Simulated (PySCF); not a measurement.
# CSe (SMILES [C][Se]): MP2/STO-6G

Aim: the energy change on altering one bond length of CSe at MP2/STO-6G, from 2 runs. The job is set up through a Python script.

The results are computed with PySCF 2.14.0.

13 further runs of the same task are left out: 7 that didn't finish, 6 set aside as unsound or not needed.

## 1. The molecule

The species is CSe (2 atoms), meant as a singlet with charge 0. SMILES: `[C][Se]`. Geometry: a GFN2-xTB relaxation, a rough one for these elements and not checked as a minimum.

Bond lengths: C1–Se2 1.654 Å.

## 2. A single-point energy at MP2/STO-6G

The input, job.py:

```python
# CSe
from pyscf import gto, mp

mol = gto.M(
    atom='''
C        0.000000       0.000000       0.000000
Se       0.000000       0.000000       1.654260
''',
    verbose=3,
    spin=0,
    max_memory=1860,
    basis='sto-6g',
    charge=0,
)

calc0 = mol.RHF()
calc0.conv_tol = 1e-10
calc0.kernel()
if not calc0.converged:
    calc0 = calc0.newton().run(calc0.mo_coeff, calc0.mo_occ)

pt = mp.MP2(calc0, frozen=10).run()
e_tot = pt.e_tot
print(f'total energy: {e_tot:.8f} hartree')
```

The run is started by

```console
$ OMP_NUM_THREADS=1 python job.py
```

The program printed:

```text
converged SCF energy = -2425.33952555861
E(RMP2) = -2425.45175828698  E_corr = -0.112232728378221
E(SCS-RMP2) = -2425.44892710082  E_corr = -0.109401542212023
total energy: -2425.45175829 hartree
```

Wall time 1.5 s (1 thread of AMD EPYC 7R43 (Zen 3), shared host); peak memory 0.1 GiB.

## 3. The distorted shape, same level

The input, job.py:

```python
from pyscf import gto, scf, mp

mol = gto.M(
    atom=[
    ('C', (0.000000, 0.000000, -1.985140)),
    ('Se', (0.000000, 0.000000, 1.654260)),
],
    charge=0,
    verbose=3,
    basis='sto-6g',
    max_memory=1860,
    spin=0,
)

calc0 = scf.RHF(mol)
calc0.conv_tol = 1e-10
calc0.kernel()
if not calc0.converged:
    calc0 = calc0.newton().run(calc0.mo_coeff, calc0.mo_occ)

pt = mp.MP2(calc0, frozen=10).run()
e_tot = pt.e_tot
print('E = %.10f Eh' % e_tot)
```

The run is started by

```console
$ OMP_NUM_THREADS=1 python job.py
```

The program printed:

```text
converged SCF energy = -2425.03986808312
E(RMP2) = -2425.07236016091  E_corr = -0.0324920777910499
E(SCS-RMP2) = -2425.07885284185  E_corr = -0.0389847587278666
E = -2425.0723601609 Eh
```

It took 1.2 s on 1 thread of AMD EPYC 7R43 (Zen 3), shared host; peak memory 0.11 GiB.

## 4. Outcome

At MP2/STO-6G, 10 core orbitals frozen:

| quantity | value |
| --- | --- |
| first shape: total energy | -2425.45176 Eh |
| first shape: dipole moment (Hartree–Fock density) | 0.24 D |
| first shape: HOMO energy (Hartree–Fock orbitals) | -9.40 eV |
| first shape: LUMO energy (Hartree–Fock orbitals) | 5.47 eV |
| first shape: HOMO–LUMO gap (Hartree–Fock orbitals) | 14.87 eV |
| first shape: correlation energy (10 core orbitals frozen) | -112.2 mEh |
| distorted shape: total energy | -2425.07236 Eh |
| distorted shape: dipole moment (Hartree–Fock density) | 0.34 D |
| distorted shape: HOMO energy (Hartree–Fock orbitals) | -6.62 eV |
| distorted shape: LUMO energy (Hartree–Fock orbitals) | 2.24 eV |
| distorted shape: HOMO–LUMO gap (Hartree–Fock orbitals) | 8.85 eV |
| distorted shape: correlation energy (10 core orbitals frozen) | -32.5 mEh |
| energy change with the C1–Se2 bond stretched from 1.654 to 3.639 Å | 10.324 eV |

What this shows: With the C1–Se2 bond stretched from 1.654 to 3.639 Å the energy rises by 10.32 eV (238 kcal/mol). The first shape isn't relaxed at this level, so the change isn't measured from a minimum. A restricted reference can't describe the breaking bond well at this length. The minimal basis adds a large error of its own.
